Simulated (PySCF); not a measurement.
**CH₆Cl₂Ge₂: core binding energies at several levels of theory**

Aim: compute the core binding energies of CH₆Cl₂Ge₂ (`[Cl][GeH2][CH2][GeH2][Cl]`) at several levels, and see how far they spread and what each costs.

The runs use PySCF 2.14.0, with density-fitted response routines of our own; the level of theory stands in each step. All values are computed, except where a source is named. Atoms are numbered from 0 throughout.

**1. Starting geometry**

11 atoms, charge 0, multiplicity 1; geometry from: GFN2-xTB. The atoms were then displaced at random by about 0.01 Å, so the start is not that level's minimum.

Bonds of the start (Å): Cl0–Ge1 2.07, Ge1–C2 1.99, C2–Ge3 1.93, Ge3–Cl4 2.08, Ge1–H5 1.51, Ge1–H6 1.53, C2–H7 1.08, C2–H8 1.10, Ge3–H9 1.51, Ge3–H10 1.55.

**2. Optimising the geometry at PBE0-D3(BJ)/def2-SVP**

What the job is given:

```
{"job": {"xc": "PBE0", "basis": "def2-SVP", "d3": "d3bj", "grid": 1, "shake": 0.01, "kind": "geom"}, "charge": 0, "multiplicity": 1}
Cl     1.081990     2.218840    -1.355120
Ge     1.542970     0.600060    -0.157890
C      0.139660    -0.789840    -0.360250
Ge    -1.586390    -0.236070     0.306150
Cl    -1.537860     0.030340     2.370420
H      1.697930     1.098760     1.260860
H      2.903490     0.073660    -0.621250
H      0.093840    -1.053260    -1.409270
H      0.472690    -1.673970     0.209720
H     -2.123270     1.038710    -0.303230
H     -2.646930    -1.333070     0.044200
```

Command:

```
> OMP_NUM_THREADS=1 python probes_run.py task.json out
```

The driver reads the jobs from task.json and runs them one after another.

Log:

```text
step   0  E = -5114.49487383  max force = 0.038953
step   1  E = -5114.50243792  max force = 0.012816
step   2  E = -5114.50370316  max force = 0.007320
step   3  E = -5114.50407582  max force = 0.000740
step   4  E = -5114.50409976  max force = 0.000434
step   5  E = -5114.50411612  max force = 0.001374
step   6  E = -5114.50412836  max force = 0.001309
step   7  E = -5114.50417593  max force = 0.000549
step   8  E = -5114.50420938  max force = 0.000527
step   9  E = -5114.50422376  max force = 0.000430
optimisation converged
```

It took 2 min on 1 thread of Arm Neoverse V1, shared host; peak memory 0.64 GiB.

Relaxation path:

| step | energy from step 0 (eV) | largest force component (eV/Å) |
| --- | --- | --- |
| 0 | 0.0000 | 2.0030 |
| 1 | -0.2058 | 0.6590 |
| 2 | -0.2403 | 0.3764 |
| 3 | -0.2504 | 0.0381 |
| 4 | -0.2511 | 0.0223 |
| 5 | -0.2515 | 0.0707 |
| 6 | -0.2518 | 0.0673 |
| 7 | -0.2531 | 0.0282 |
| 8 | -0.2540 | 0.0271 |
| 9 | -0.2544 | 0.0221 |

Distances of close pairs at the start and the end, largest changes first:

| bond | before (Å) | after (Å) | change (Å) |
| --- | --- | --- | --- |
| Cl0–Ge1 | 2.066 | 2.171 | +0.106 |
| Ge3–Cl4 | 2.082 | 2.173 | +0.091 |
| Ge1–C2 | 1.985 | 1.947 | -0.039 |
| Ge3–H9 | 1.512 | 1.532 | +0.021 |
| Ge1–H5 | 1.512 | 1.532 | +0.020 |
| C2–H7 | 1.083 | 1.102 | +0.020 |
| C2–Ge3 | 1.931 | 1.947 | +0.016 |
| Ge3–H10 | 1.548 | 1.537 | -0.011 |

The end geometry stands in the next job.

| at the end point | value |
| --- | --- |
| point group (found at 0.08 Å tolerance) | C1 |
| rotational constants (GHz, main isotopes) | 1.977, 0.652, 0.626 |
| dipole moment (D) | 2.89 |

**3. X-ray photoelectron lines: SCAN, X2C**

What the job is given:

```
{"job": {"kind": "xps"}, "charge": 0, "multiplicity": 1}
Cl     1.767775     3.124795    -0.132183
Ge     2.095990     1.257740     0.926568
C      0.608789     0.109150     0.417260
Ge    -1.151134     0.805624     0.873638
Cl    -1.115103     1.209975     3.008806
H      2.127014     1.581356     2.423619
H      3.439706     0.701626     0.428561
H      0.652915    -0.040932    -0.673749
H      0.733647    -0.874447     0.898651
H     -1.470028     2.128791     0.169869
H     -2.247041    -0.248319     0.646145
```

Level: delta-SCF UKS SCAN, pcX-2 on the ionised atom, pcseg-1 elsewhere, spin-free X2C.

Log:

```text
ground state, core basis on atom 0 (Cl), 176 functions
  cycle   1  E = -5152.80983515  |g| = 5.20e-01
  cycle   2  E = -5152.73823325  |g| = 7.21e-01
  cycle   3  E = -5152.87954408  |g| = 5.02e-02
  cycle   4  E = -5152.88015979  |g| = 1.88e-02
  cycle   5  E = -5152.88023472  |g| = 7.47e-03
  cycle   6  E = -5152.88025248  |g| = 2.69e-03
  cycle   7  E = -5152.88025293  |g| = 6.98e-04
  cycle   8  E = -5152.88025531  |g| = 2.82e-04
  E(ground) = -5153.13794179 Eh
hole in Cl 1s of atom 0
  cycle   1  E = -5047.68982250  |g| = 5.47e+00
  cycle   2  E = -5048.04515496  |g| = 2.19e+00
  cycle   3  E = -5048.61773813  |g| = 7.80e-01
  cycle   4  E = -5048.90751752  |g| = 2.37e-01
  cycle   5  E = -5048.93474600  |g| = 1.04e-01
  cycle   6  E = -5048.94064695  |g| = 3.15e-02
  cycle   7  E = -5048.94101673  |g| = 1.59e-02
  cycle   8  E = -5048.94117394  |g| = 5.17e-03
  cycle   9  E = -5048.94118977  |g| = 1.15e-03
  cycle  10  E = -5048.94118896  |g| = 2.15e-04
  E(ion) = -5049.20789504 Eh   <S^2> = 0.7521   hole on atom = 1.000   binding energy = 2828.081 eV
hole in Cl 2p of atom 0
  cycle   1  E = -5144.82668403  |g| = 1.71e+00
  cycle   2  E = -5144.86963551  |g| = 1.23e+00
  cycle   3  E = -5145.26920339  |g| = 2.14e-01
  cycle   4  E = -5145.28750105  |g| = 1.32e-01
  cycle   5  E = -5145.29742696  |g| = 4.14e-02
  cycle   6  E = -5145.29829766  |g| = 1.37e-02
  cycle   7  E = -5145.29840343  |g| = 5.28e-03
  cycle   8  E = -5145.29842095  |g| = 1.17e-03
  cycle   9  E = -5145.29841785  |g| = 2.29e-04
  E(ion) = -5145.56527182 Eh   <S^2> = 0.7520   hole on atom = 1.001   binding energy = 206.063 eV
  2p3/2 = 205.481 eV   2p1/2 = 207.134 eV
ground state, core basis on atom 2 (C), 165 functions
  cycle   1  E = -5152.69696986  |g| = 5.74e-02
  cycle   2  E = -5152.69698063  |g| = 1.68e-02
  cycle   3  E = -5152.69697484  |g| = 1.67e-02
  cycle   4  E = -5152.69705448  |g| = 3.32e-03
  cycle   5  E = -5152.69706314  |g| = 6.24e-04
  cycle   6  E = -5152.69705908  |g| = 1.05e-04
  E(ground) = -5152.97114482 Eh
hole in C 1s of atom 2
  cycle   1  E = -5141.41924446  |g| = 1.52e+00
  cycle   2  E = -5140.31284793  |g| = 2.03e+00
  cycle   3  E = -5141.92973078  |g| = 4.05e-01
  cycle   4  E = -5141.98385851  |g| = 2.26e-01
  cycle   5  E = -5142.01532770  |g| = 6.44e-02
  cycle   6  E = -5142.01753273  |g| = 7.53e-03
  cycle   7  E = -5142.01756462  |g| = 3.18e-03
  cycle   8  E = -5142.01757515  |g| = 9.82e-04
  cycle   9  E = -5142.01757410  |g| = 7.13e-04
  cycle  10  E = -5142.01757837  |g| = 2.50e-04
  E(ion) = -5142.28965806 Eh   <S^2> = 0.7705   hole on atom = 1.000   binding energy = 290.658 eV
```

It took 19 s on 1 thread of Arm Neoverse V1, shared host; peak memory 0.55 GiB.

The holes in one table. −ε is the ground-state orbital energy:

| hole | stands for | environment | ΔSCF (eV; 2p as the shell's mean) | −ε (eV) | ⟨S²⟩ |
| --- | --- | --- | --- | --- | --- |
| Cl1s on Cl0 | Cl0, Cl4 | chlorine bonded to Ge | 2828.08 | 2763.3 | 0.752 |
| Cl2p on Cl0 | Cl0, Cl4 | chlorine bonded to Ge | 206.03 | 193.1 | 0.752 |
| C1s on C2 | C2 | sp3 CH2 bonded to 2 Ge | 290.66 | 274.5 | 0.770 |

Each hole run stands for the others of its class of like atoms.

With the spin-orbit splitting: Cl0 2p3/2 205.48, 2p1/2 207.13 eV. The table gives each 2p level as the mean over the whole 2p shell (two parts 2p3/2, one part 2p1/2), which differs a little from the single hole in the log.

**4. Core holes by ΔSCF: B3LYP, X2C**

Same as in step 3 but for these lines:

```diff
@@ -1,2 +1,2 @@
-{"job": {"kind": "xps"}, "charge": 0, "multiplicity": 1}
+{"job": {"kind": "xps", "xc": "B3LYP"}, "charge": 0, "multiplicity": 1}
 Cl     1.767775     3.124795    -0.132183
```

Level: delta-SCF UKS B3LYP, pcX-2 on the ionised atom, pcseg-1 elsewhere, spin-free X2C.

Log:

```text
ground state, core basis on atom 0 (Cl), 176 functions
  cycle   1  E = -5152.94083164  |g| = 4.81e-01
  cycle   2  E = -5152.90310932  |g| = 6.15e-01
  cycle   3  E = -5153.00698995  |g| = 2.35e-02
  cycle   4  E = -5153.00709537  |g| = 1.08e-02
  cycle   5  E = -5153.00711663  |g| = 5.38e-03
  cycle   6  E = -5153.00712692  |g| = 9.48e-04
  cycle   7  E = -5153.00712706  |g| = 1.78e-04
  E(ground) = -5153.01502435 Eh
hole in Cl 1s of atom 0
  cycle   1  E = -5047.91060201  |g| = 5.52e+00
  cycle   2  E = -5048.56992573  |g| = 2.07e+00
  cycle   3  E = -5049.05124386  |g| = 5.54e-01
  cycle   4  E = -5049.15031953  |g| = 1.76e-01
  cycle   5  E = -5049.16380002  |g| = 7.33e-02
  cycle   6  E = -5049.16666837  |g| = 7.86e-03
  cycle   7  E = -5049.16669613  |g| = 3.74e-03
  cycle   8  E = -5049.16670572  |g| = 6.66e-04
  cycle   9  E = -5049.16670674  |g| = 9.00e-05
  E(ion) = -5049.17463588 Eh   <S^2> = 0.7512   hole on atom = 1.000   binding energy = 2825.641 eV
hole in Cl 2p of atom 0
  cycle   1  E = -5144.97694812  |g| = 1.66e+00
  cycle   2  E = -5145.12073658  |g| = 1.15e+00
  cycle   3  E = -5145.43901913  |g| = 1.17e-01
  cycle   4  E = -5145.44267609  |g| = 8.82e-02
  cycle   5  E = -5145.44696672  |g| = 2.14e-02
  cycle   6  E = -5145.44721525  |g| = 3.51e-03
  cycle   7  E = -5145.44722128  |g| = 9.06e-04
  cycle   8  E = -5145.44722114  |g| = 2.79e-04
  E(ion) = -5145.45507605 Eh   <S^2> = 0.7521   hole on atom = 1.001   binding energy = 205.717 eV
  2p3/2 = 205.064 eV   2p1/2 = 206.714 eV
ground state, core basis on atom 2 (C), 165 functions
  cycle   1  E = -5152.82446163  |g| = 4.25e-02
  cycle   2  E = -5152.82440663  |g| = 2.17e-02
  cycle   3  E = -5152.82443581  |g| = 1.90e-02
  cycle   4  E = -5152.82452941  |g| = 1.60e-03
  cycle   5  E = -5152.82452852  |g| = 1.98e-04
  E(ground) = -5152.83238273 Eh
hole in C 1s of atom 2
  cycle   1  E = -5141.55253378  |g| = 1.52e+00
  cycle   2  E = -5140.68744536  |g| = 1.95e+00
  cycle   3  E = -5142.09468537  |g| = 3.13e-01
  cycle   4  E = -5142.13171430  |g| = 1.36e-01
  cycle   5  E = -5142.14276736  |g| = 3.58e-02
  cycle   6  E = -5142.14351188  |g| = 3.48e-03
  cycle   7  E = -5142.14352163  |g| = 1.33e-03
  cycle   8  E = -5142.14352245  |g| = 4.94e-04
  E(ion) = -5142.15131329 Eh   <S^2> = 0.7615   hole on atom = 1.000   binding energy = 290.647 eV
```

Run time: 36 s. Hardware: 1 thread of Arm Neoverse V1, shared host; peak memory 0.79 GiB.

Binding energies by hole, beside the orbital energy of the ground state; the difference holds orbital relaxation and, for a density functional, its self-interaction error:

| hole | stands for | environment | ΔSCF (eV; 2p as the shell's mean) | −ε (eV) | ⟨S²⟩ |
| --- | --- | --- | --- | --- | --- |
| Cl1s on Cl0 | Cl0, Cl4 | chlorine bonded to Ge | 2825.64 | 2771.7 | 0.751 |
| Cl2p on Cl0 | Cl0, Cl4 | chlorine bonded to Ge | 205.61 | 195.9 | 0.752 |
| C1s on C2 | C2 | sp3 CH2 bonded to 2 Ge | 290.65 | 277.8 | 0.761 |

Each hole run stands for the others of its class of like atoms.

With the spin-orbit splitting: Cl0 2p3/2 205.06, 2p1/2 206.71 eV. The table gives each 2p level as the mean over the whole 2p shell (two parts 2p3/2, one part 2p1/2), which differs a little from the single hole in the log.

**5. X-ray photoelectron lines: PBE0, X2C**

Same as in step 4 but for these lines:

```diff
@@ -1,2 +1,2 @@
-{"job": {"kind": "xps", "xc": "B3LYP"}, "charge": 0, "multiplicity": 1}
+{"job": {"kind": "xps", "xc": "PBE0"}, "charge": 0, "multiplicity": 1}
 Cl     1.767775     3.124795    -0.132183
```

With the program's defaults for keys left out, this is: delta-SCF UKS PBE0, pcX-2 on the ionised atom, pcseg-1 elsewhere, spin-free X2C.

Log:

```text
ground state, core basis on atom 0 (Cl), 176 functions
  cycle   1  E = -5151.93450856  |g| = 4.33e-01
  cycle   2  E = -5151.91914925  |g| = 5.04e-01
  cycle   3  E = -5151.98960914  |g| = 1.97e-02
  cycle   4  E = -5151.98967713  |g| = 7.07e-03
  cycle   5  E = -5151.98968843  |g| = 2.62e-03
  cycle   6  E = -5151.98969160  |g| = 6.92e-04
  cycle   7  E = -5151.98969273  |g| = 1.81e-04
  E(ground) = -5151.99624499 Eh
hole in Cl 1s of atom 0
  cycle   1  E = -5046.91446923  |g| = 5.51e+00
  cycle   2  E = -5047.65806207  |g| = 1.95e+00
  cycle   3  E = -5048.09090578  |g| = 4.69e-01
  cycle   4  E = -5048.16095045  |g| = 1.43e-01
  cycle   5  E = -5048.17016263  |g| = 5.45e-02
  cycle   6  E = -5048.17174523  |g| = 5.88e-03
  cycle   7  E = -5048.17176283  |g| = 2.58e-03
  cycle   8  E = -5048.17177011  |g| = 4.62e-04
  E(ion) = -5048.17835185 Eh   <S^2> = 0.7512   hole on atom = 1.000   binding energy = 2825.029 eV
hole in Cl 2p of atom 0
  cycle   1  E = -5143.96565702  |g| = 1.66e+00
  cycle   2  E = -5144.16058512  |g| = 1.07e+00
  cycle   3  E = -5144.43065379  |g| = 9.82e-02
  cycle   4  E = -5144.43336740  |g| = 7.29e-02
  cycle   5  E = -5144.43633059  |g| = 1.65e-02
  cycle   6  E = -5144.43647954  |g| = 2.60e-03
  cycle   7  E = -5144.43648437  |g| = 7.99e-04
  cycle   8  E = -5144.43648612  |g| = 2.50e-04
  E(ion) = -5144.44299648 Eh   <S^2> = 0.7525   hole on atom = 1.001   binding energy = 205.534 eV
  2p3/2 = 204.884 eV   2p1/2 = 206.531 eV
ground state, core basis on atom 2 (C), 165 functions
  cycle   1  E = -5151.80639978  |g| = 5.92e-02
  cycle   2  E = -5151.80636767  |g| = 2.24e-02
  cycle   3  E = -5151.80638318  |g| = 2.13e-02
  cycle   4  E = -5151.80650998  |g| = 2.20e-03
  cycle   5  E = -5151.80651131  |g| = 2.70e-04
  E(ground) = -5151.81319647 Eh
hole in C 1s of atom 2
  cycle   1  E = -5140.55172797  |g| = 1.52e+00
  cycle   2  E = -5139.87862656  |g| = 1.81e+00
  cycle   3  E = -5141.09865261  |g| = 2.97e-01
  cycle   4  E = -5141.13477973  |g| = 1.08e-01
  cycle   5  E = -5141.14166289  |g| = 2.99e-02
  cycle   6  E = -5141.14219350  |g| = 3.27e-03
  cycle   7  E = -5141.14220461  |g| = 1.42e-03
  cycle   8  E = -5141.14220705  |g| = 5.25e-04
  cycle   9  E = -5141.14220916  |g| = 1.28e-04
  E(ion) = -5141.14885103 Eh   <S^2> = 0.7654   hole on atom = 1.000   binding energy = 290.192 eV
```

Run time: 35 s. Hardware: 1 thread of Arm Neoverse V1, shared host; peak memory 0.79 GiB.

Binding energies by hole, beside the orbital energy of the ground state; the difference holds orbital relaxation and, for a density functional, its self-interaction error:

| hole | stands for | environment | ΔSCF (eV; 2p as the shell's mean) | −ε (eV) | ⟨S²⟩ |
| --- | --- | --- | --- | --- | --- |
| Cl1s on Cl0 | Cl0, Cl4 | chlorine bonded to Ge | 2825.03 | 2776.8 | 0.751 |
| Cl2p on Cl0 | Cl0, Cl4 | chlorine bonded to Ge | 205.43 | 197.2 | 0.753 |
| C1s on C2 | C2 | sp3 CH2 bonded to 2 Ge | 290.19 | 279.3 | 0.765 |

Each hole run stands for the others of its class of like atoms.

With the spin-orbit splitting: Cl0 2p3/2 204.88, 2p1/2 206.53 eV. The table gives each 2p level as the mean over the whole 2p shell (two parts 2p3/2, one part 2p1/2), which differs a little from the single hole in the log.

**6. Core-electron binding energies: PBE, X2C**

Same as in step 5 but for these lines:

```diff
@@ -1,2 +1,2 @@
-{"job": {"kind": "xps", "xc": "PBE0"}, "charge": 0, "multiplicity": 1}
+{"job": {"kind": "xps", "xc": "PBE"}, "charge": 0, "multiplicity": 1}
 Cl     1.767775     3.124795    -0.132183
```

With the program's defaults for keys left out, this is: delta-SCF UKS PBE, pcX-2 on the ionised atom, pcseg-1 elsewhere, spin-free X2C.

Log:

```text
ground state, core basis on atom 0 (Cl), 176 functions
  cycle   1  E = -5151.74142095  |g| = 5.41e-01
  cycle   2  E = -5151.61238382  |g| = 8.55e-01
  cycle   3  E = -5151.82047326  |g| = 5.80e-02
  cycle   4  E = -5151.82131630  |g| = 2.87e-02
  cycle   5  E = -5151.82150347  |g| = 1.25e-02
  cycle   6  E = -5151.82155689  |g| = 1.89e-03
  cycle   7  E = -5151.82155771  |g| = 4.93e-04
  E(ground) = -5151.83055491 Eh
hole in Cl 1s of atom 0
  cycle   1  E = -5046.79101100  |g| = 5.56e+00
  cycle   2  E = -5045.71634272  |g| = 2.60e+00
  cycle   3  E = -5039.03503555  |g| = 2.81e+00
  cycle   4  E = -5047.89565569  |g| = 4.69e-01
  cycle   5  E = -5047.78428317  |g| = 6.57e-01
  cycle   6  E = -5048.05266737  |g| = 9.13e-02
  cycle   7  E = -5048.05576406  |g| = 5.70e-02
  cycle   8  E = -5048.05750454  |g| = 1.40e-02
  cycle   9  E = -5048.05761204  |g| = 5.29e-03
  cycle  10  E = -5048.05762648  |g| = 1.16e-03
  cycle  11  E = -5048.05763024  |g| = 1.96e-04
  E(ion) = -5048.06666203 Eh   <S^2> = 0.7509   hole on atom = 1.000   binding energy = 2823.559 eV
hole in Cl 2p of atom 0
  cycle   1  E = -5143.80956256  |g| = 1.67e+00
  cycle   2  E = -5142.33729121  |g| = 1.73e+00
  cycle   3  E = -5143.86635072  |g| = 7.28e-01
  cycle   4  E = -5144.26778743  |g| = 1.49e-01
  cycle   5  E = -5144.26998498  |g| = 1.55e-01
  cycle   6  E = -5144.28239454  |g| = 5.23e-02
  cycle   7  E = -5144.28388330  |g| = 8.09e-03
  cycle   8  E = -5144.28391392  |g| = 2.55e-03
  cycle   9  E = -5144.28391647  |g| = 3.90e-04
  E(ion) = -5144.29285741 Eh   <S^2> = 0.7515   hole on atom = 1.001   binding energy = 205.111 eV
  2p3/2 = 204.429 eV   2p1/2 = 206.091 eV
ground state, core basis on atom 2 (C), 165 functions
  cycle   1  E = -5151.63604362  |g| = 7.26e-02
  cycle   2  E = -5151.63583738  |g| = 3.41e-02
  cycle   3  E = -5151.63559572  |g| = 4.51e-02
  cycle   4  E = -5151.63614830  |g| = 4.01e-03
  cycle   5  E = -5151.63615167  |g| = 4.55e-04
  E(ground) = -5151.64530287 Eh
hole in C 1s of atom 2
  cycle   1  E = -5140.39476732  |g| = 1.53e+00
  cycle   2  E = -5138.79059019  |g| = 2.32e+00
  cycle   3  E = -5140.87829044  |g| = 4.32e-01
  cycle   4  E = -5140.91477383  |g| = 3.29e-01
  cycle   5  E = -5140.98349439  |g| = 7.73e-02
  cycle   6  E = -5140.98678756  |g| = 8.32e-03
  cycle   7  E = -5140.98682995  |g| = 2.57e-03
  cycle   8  E = -5140.98683249  |g| = 6.63e-04
  cycle   9  E = -5140.98683620  |g| = 3.78e-04
  E(ion) = -5140.99592374 Eh   <S^2> = 0.7625   hole on atom = 1.000   binding energy = 289.784 eV
```

Run time: 13 s. Hardware: 1 thread of Arm Neoverse V1, shared host; peak memory 0.52 GiB.

The holes in one table. −ε is the ground-state orbital energy:

| hole | stands for | environment | ΔSCF (eV; 2p as the shell's mean) | −ε (eV) | ⟨S²⟩ |
| --- | --- | --- | --- | --- | --- |
| Cl1s on Cl0 | Cl0, Cl4 | chlorine bonded to Ge | 2823.56 | 2748.1 | 0.751 |
| Cl2p on Cl0 | Cl0, Cl4 | chlorine bonded to Ge | 204.98 | 189.9 | 0.751 |
| C1s on C2 | C2 | sp3 CH2 bonded to 2 Ge | 289.78 | 270.0 | 0.763 |

Each hole run stands for the others of its class of like atoms.

With the spin-orbit splitting: Cl0 2p3/2 204.43, 2p1/2 206.09 eV. The table gives each 2p level as the mean over the whole 2p shell (two parts 2p3/2, one part 2p1/2), which differs a little from the single hole in the log.

**7. Core holes by ΔSCF: HF, X2C**

Same as in step 6 but for these lines:

```diff
@@ -1,2 +1,2 @@
-{"job": {"kind": "xps", "xc": "PBE"}, "charge": 0, "multiplicity": 1}
+{"job": {"kind": "xps", "xc": "HF"}, "charge": 0, "multiplicity": 1}
 Cl     1.767775     3.124795    -0.132183
```

Method: delta-SCF UKS HF, pcX-2 on the ionised atom, pcseg-1 elsewhere, spin-free X2C.

Log:

```text
ground state, core basis on atom 0 (Cl), 176 functions
  cycle   1  E = -5147.67190827  |g| = 4.33e-01
  cycle   2  E = -5147.73609143  |g| = 1.96e-01
  cycle   3  E = -5147.74633060  |g| = 3.94e-02
  cycle   4  E = -5147.74704978  |g| = 1.06e-02
  cycle   5  E = -5147.74709278  |g| = 3.10e-03
  cycle   6  E = -5147.74709745  |g| = 8.79e-04
  cycle   7  E = -5147.74709807  |g| = 2.41e-04
  E(ground) = -5147.74709807 Eh
hole in Cl 1s of atom 0
  cycle   1  E = -5042.55318661  |g| = 5.42e+00
  cycle   2  E = -5043.66145702  |g| = 1.15e+00
  cycle   3  E = -5043.77890873  |g| = 1.04e-01
  cycle   4  E = -5043.78093527  |g| = 1.41e-02
  cycle   5  E = -5043.78102365  |g| = 4.33e-03
  cycle   6  E = -5043.78103869  |g| = 1.67e-03
  cycle   7  E = -5043.78104184  |g| = 4.97e-04
  E(ion) = -5043.78104184 Eh   <S^2> = 0.7526   hole on atom = 1.000   binding energy = 2829.060 eV
hole in Cl 2p of atom 0
  cycle   1  E = -5139.73451879  |g| = 1.63e+00
  cycle   2  E = -5140.14473961  |g| = 5.63e-01
  cycle   3  E = -5140.19340748  |g| = 2.90e-02
  cycle   4  E = -5140.19392863  |g| = 1.02e-02
  cycle   5  E = -5140.19402435  |g| = 4.91e-03
  cycle   6  E = -5140.19405247  |g| = 1.83e-03
  cycle   7  E = -5140.19405740  |g| = 5.40e-04
  cycle   8  E = -5140.19405789  |g| = 2.11e-04
  E(ion) = -5140.19405789 Eh   <S^2> = 0.7586   hole on atom = 1.001   binding energy = 205.529 eV
  2p3/2 = 204.975 eV   2p1/2 = 206.581 eV
ground state, core basis on atom 2 (C), 165 functions
  cycle   1  E = -5147.56762727  |g| = 3.22e-02
  cycle   2  E = -5147.56780611  |g| = 6.39e-03
  cycle   3  E = -5147.56781857  |g| = 2.71e-03
  cycle   4  E = -5147.56782102  |g| = 5.73e-04
  cycle   5  E = -5147.56782122  |g| = 1.88e-04
  E(ground) = -5147.56782122 Eh
hole in C 1s of atom 2
  cycle   1  E = -5136.30564094  |g| = 1.50e+00
  cycle   2  E = -5136.61696807  |g| = 8.83e-01
  cycle   3  E = -5136.88756270  |g| = 1.14e-01
  cycle   4  E = -5136.89347917  |g| = 2.17e-02
  cycle   5  E = -5136.89411933  |g| = 1.35e-02
  cycle   6  E = -5136.89451328  |g| = 6.74e-03
  cycle   7  E = -5136.89463069  |g| = 1.95e-03
  cycle   8  E = -5136.89463925  |g| = 4.88e-04
  E(ion) = -5136.89463925 Eh   <S^2> = 0.7907   hole on atom = 1.000   binding energy = 290.432 eV
```

Wall time 25 s (1 thread of Arm Neoverse V1, shared host); peak memory 0.73 GiB.

The holes in one table. −ε is the ground-state orbital energy:

| hole | stands for | environment | ΔSCF (eV; 2p as the shell's mean) | −ε (eV) | ⟨S²⟩ |
| --- | --- | --- | --- | --- | --- |
| Cl1s on Cl0 | Cl0, Cl4 | chlorine bonded to Ge | 2829.06 | 2862.5 | 0.753 |
| Cl2p on Cl0 | Cl0, Cl4 | chlorine bonded to Ge | 205.51 | 218.0 | 0.759 |
| C1s on C2 | C2 | sp3 CH2 bonded to 2 Ge | 290.43 | 306.5 | 0.791 |

Each hole run stands for the others of its class of like atoms.

With the spin-orbit splitting: Cl0 2p3/2 204.97, 2p1/2 206.58 eV. The table gives each 2p level as the mean over the whole 2p shell (two parts 2p3/2, one part 2p1/2), which differs a little from the single hole in the log.

(Continued in part 2 of 2.)
